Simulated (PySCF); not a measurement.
**One shape, several levels: GaBr (SMILES [Ga][Br])**

We compute a comparison of 3 runs (HF/ccECP-cc-pVDZ, HF/ccECP-aug-cc-pVDZ, HF/ccECP-cc-pVTZ) of GaBr. Input form: a Python script.

The calculation is run with PySCF 2.14.0.

## (1) The structure to begin with

The species is GaBr (2 atoms), meant as a singlet with charge 0. As SMILES, `[Ga][Br]`. Geometry: a GFN2-xTB relaxation, a rough one for these elements and not checked as a minimum.

Bond lengths: Ga1–Br2 2.402 Å.

## (2) The energy at HF/ccECP-cc-pVDZ (core potential) (run 1)

The input, job.py:

```python
# GaBr
from pyscf import gto, scf

system = gto.Mole()
system.atom = [
    ('Ga', (0.000000, 0.000000, 0.000000)),
    ('Br', (0.000000, 0.000000, 2.401950)),
]
system.basis = 'ccecp-cc-pvdz'
system.max_memory = 1860
system.spin = 0
system.verbose = 4
system.ecp = {'Ga': 'ccecp', 'Br': 'ccecp'}
system.charge = 0
system.build()

mf = scf.RHF(system)
mf.conv_tol = 1e-10
mf.kernel()
if not mf.converged:
    mf = mf.newton().run(mf.mo_coeff, mf.mo_occ)

energy = mf.e_tot
print('E(%s) = %.9f' % ('HF', energy))
```

The run is started by

```console
$ OMP_NUM_THREADS=1 python job.py
```

The log of the run:

```text
PySCF version 2.14.0

[... 54 lines left out ...]
converged SCF energy = -15.2276294992456
E(HF) = -15.227629499
```

It took 0.62 s on 1 thread of Arm Neoverse V2, shared host; peak memory 0.12 GiB.

## (3) The energy at HF/ccECP-aug-cc-pVDZ (core potential) (run 2)

The input, input.xyz:

```xyz
2
BrGa
Ga     0.000000     0.000000     0.000000
Br     0.000000     0.000000     2.401950
```

The input, job.py:

```python
from pyscf import gto, scf

mol = gto.Mole()
mol.atom = 'input.xyz'
mol.ecp = 'ccecp'
mol.max_memory = 1860
mol.basis = 'ccecp-aug-cc-pvdz'
mol.charge = 0
mol.verbose = 3
mol.build()

hf = scf.RHF(mol)
hf.conv_tol = 1e-10
hf.kernel()
if not hf.converged:
    hf = hf.newton().run(hf.mo_coeff, hf.mo_occ)

e_final = hf.e_tot
print(f'total energy: {e_final:.8f} hartree')
```

The run is started by

```console
$ OMP_NUM_THREADS=1 python job.py
```

The log of the run:

```text
converged SCF energy = -15.230136270251
total energy: -15.23013627 hartree
```

Wall time 0.72 s (1 thread of Arm Neoverse V2, shared host); peak memory 0.12 GiB.

## (4) The energy at HF/ccECP-cc-pVTZ (core potential) (run 3)

The input, job.py:

```python
from pyscf import gto

molecule = gto.M(
    atom='''
Ga     0.000000     0.000000     0.000000
Br     0.000000     0.000000     2.401950
''',
    basis='ccecp-cc-pvtz',
    max_memory=1860,
    ecp={'Ga': 'ccecp', 'Br': 'ccecp'},
    verbose=4,
)

myscf = molecule.RHF()
myscf.conv_tol = 1e-10
myscf.kernel()
if not myscf.converged:
    myscf = myscf.newton().run(myscf.mo_coeff, myscf.mo_occ)

e_final = myscf.e_tot
print('Final energy', e_final)
```

The run is started by

```console
$ OMP_NUM_THREADS=1 python job.py
```

The log of the run:

```text
PySCF version 2.14.0

[... 54 lines left out ...]
converged SCF energy = -15.2331310183929
Final energy -15.233131018392921
```

Wall time 0.99 s (1 thread of Arm Neoverse V2, shared host); peak memory 0.13 GiB.

## (5) The series

```csv
run,level,energy (Eh),dipole moment (D),HOMO energy (eV),LUMO energy (eV),wall time
1,HF/ccECP-cc-pVDZ (core potential),-15.227629,2.95,-9.48,0.66,0.62 s
2,HF/ccECP-aug-cc-pVDZ (core potential),-15.230136,2.98,-9.48,0.41,0.72 s
3,HF/ccECP-cc-pVTZ (core potential),-15.233131,3.03,-9.46,0.54,0.99 s
```

## (6) Summary of results

| quantity | value |
| --- | --- |
| run 3: total energy | -15.23313 Eh |
| run 3: dipole moment | 3.03 D |
| run 3: HOMO energy | -9.46 eV |
| run 3: LUMO energy | 0.54 eV |
| run 3: HOMO–LUMO gap | 10.00 eV |

What this shows: The dipole moment (its size) runs from 2.95 D (HF/ccECP-cc-pVDZ) to 3.03 D (HF/ccECP-cc-pVTZ). The HOMO–LUMO gap runs from 9.90 eV (HF/ccECP-aug-cc-pVDZ) to 10.15 eV (HF/ccECP-cc-pVDZ). All runs together took 2.3 s, the longest 0.99 s.
